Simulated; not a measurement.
# HF/STO-3G run of CH3FOSi (SMILES CO[Si]F)

Aim: the vertical ionisation energy of CH3FOSi at HF/STO-3G, from 2 runs. 

Program for the calculation: unnamed code.

52 further runs of the same task are left out: 52 set aside as unsound or not needed.

**1. The molecule**

CH3FOSi has 7 atoms, charge 0, and is taken as a singlet. As SMILES, `CO[Si]F`. Geometry: relaxed at PBE0-D4/def2-TZVP. This is one conformer, not always the lowest.

Bond lengths: C1–O2 1.415 Å, O2–Si3 1.628 Å, Si3–F4 1.622 Å, C1–H5 1.092 Å, C1–H6 1.092 Å, C1–H7 1.092 Å. Angles: C1–O2–Si3 132.8°, O2–Si3–F4 102.4°, O2–C1–H5 111.5°, O2–C1–H6 108.9°, O2–C1–H7 108.9°, H5–C1–H6 109.4°, H5–C1–H7 109.4°, H6–C1–H7 108.7°.

**2. A single-point energy at HF/STO-3G**

job.yaml reads:

```yaml
crystal:
  periodic: [false, false, false]
  atoms:
    - {symbol: C, position_ang: [-0.503600, 0.227100, 0.591000]}
    - {symbol: O, position_ang: [0.658100, 0.670200, -0.085400]}
    - {symbol: Si, position_ang: [1.551000, 0.028500, -1.285700]}
    - {symbol: F, position_ang: [0.775300, -1.362500, -1.591300]}
    - {symbol: H, position_ang: [-0.842000, -0.740100, 0.213800]}
    - {symbol: H, position_ang: [-0.282000, 0.142900, 1.656600]}
    - {symbol: H, position_ang: [-1.295700, 0.965900, 0.455500]}
basis:
  gaussian:
    orbitals: STO-3G
hamiltonian:
  xc: hf
accuracy: high
output: {orbitals: {seedname: orbitals}}
```

Started as:

```bash
$ dft run job.yaml --threads 1 --pin off --max-ram 2610MiB --events-out events.jsonl --progress --plain --runs-dir runs
```

Log:

```text
Warning: RAYON_NUM_THREADS=1 ignored (pool sized by the plan → 1); use --threads N
Functional definition: HF
  name "HF"
  exchange = exact_x
  correlation = 0
526 factors; integrals over basis functions are off by at most 2.3e-8 eV
mean field evaluation 1: about -13511.8703 eV, gradient 2.4e1 eV
mean field evaluation 2: about -13512.0256 eV, gradient 2.4e1 eV
mean field evaluation 4: about -13514.4286 eV, gradient 1.6e0 eV
mean field evaluation 8: about -13514.4404 eV, gradient 4.0e-2 eV
mean field -13514.44036904 eV, -496.6465231454 hartree, gradient 1.7e-8 eV, S^2 0.000000; 0 other end points of the search recorded, 0 dependent functions left out
reference -13514.44036904 eV, -496.6465231454 hartree; 20, 20 occupied and 7, 7 virtual orbitals, 526 factors
Total energy: -13514.44036904 eV, -496.6465231454 hartree
```

Run time: 0.22 s. Hardware: 1 thread of Arm Neoverse V1, shared host.

**3. The doublet cation, same level**

run.yaml reads:

```yaml
crystal:
  periodic: [false, false, false]
  atoms:
    - {symbol: C, position_ang: [-0.503600, 0.227100, 0.591000]}
    - {symbol: O, position_ang: [0.658100, 0.670200, -0.085400]}
    - {symbol: Si, position_ang: [1.551000, 0.028500, -1.285700]}
    - {symbol: F, position_ang: [0.775300, -1.362500, -1.591300]}
    - {symbol: H, position_ang: [-0.842000, -0.740100, 0.213800]}
    - {symbol: H, position_ang: [-0.282000, 0.142900, 1.656600]}
    - {symbol: H, position_ang: [-1.295700, 0.965900, 0.455500]}
basis:
  gaussian: {orbitals: STO-3G}
total_charge: 1
magnetization: {spin_polarized: true, initial_magnetization: 1}
hamiltonian: {xc: hf}
accuracy: high
output: {orbitals: {seedname: orbitals}}
```

Started as:

```bash
$ dft run run.yaml --threads 1 --pin off --max-ram 2610MiB --events-out events.jsonl --progress --plain --runs-dir runs
```

Log:

```text
Warning: RAYON_NUM_THREADS=1 ignored (pool sized by the plan → 1); use --threads N
Functional definition: HF
  name "HF"
  exchange = exact_x
  correlation = 0
526 factors; integrals over basis functions are off by at most 2.3e-8 eV
mean field evaluation 1: about -13502.3645 eV, gradient 2.5e1 eV
mean field evaluation 2: about -13502.5067 eV, gradient 2.5e1 eV
mean field evaluation 4: about -13508.1202 eV, gradient 2.1e0 eV
mean field evaluation 8: about -13508.2425 eV, gradient 2.7e-1 eV
mean field evaluation 16: about -13508.2438 eV, gradient 1.7e-8 eV
mean field evaluation 32: about -13508.0068 eV, gradient 1.4e-1 eV
mean field evaluation 64: about -13508.0961 eV, gradient 2.6e-1 eV
mean field -13508.24379224 eV, -496.4188031483 hartree, gradient 1.7e-8 eV, S^2 0.788975; 3 other end points of the search recorded, 0 dependent functions left out
reference -13508.24379224 eV, -496.4188031483 hartree; 20, 19 occupied and 7, 8 virtual orbitals, 526 factors
Total energy: -13508.24379224 eV, -496.4188031483 hartree
```

Wall time 0.72 s (1 thread of Arm Neoverse V1, shared host).

**4. Outcome**

At HF/STO-3G:

```
                                          quantity          value
                     singlet CH3FOSi: total energy  -496.64652 Eh
                      singlet CH3FOSi: HOMO energy       -6.86 eV
                      singlet CH3FOSi: LUMO energy        7.19 eV
                    singlet CH3FOSi: HOMO–LUMO gap       14.05 eV
                      doublet cation: total energy  -496.41880 Eh
doublet cation: HOMO energy (highest over α and β)      -15.91 eV
 doublet cation: LUMO energy (lowest over α and β)       -5.44 eV
                              doublet cation: ⟨S²⟩          0.789
vertical ionisation energy (to the doublet cation)       6.197 eV
```

In words: Removing an electron at fixed nuclei costs 6.20 eV (143 kcal/mol). The negative HOMO energy of the first species, 6.86 eV, lies 0.67 eV above that difference. In a minimal basis such a difference can be off by several eV, whatever the method.
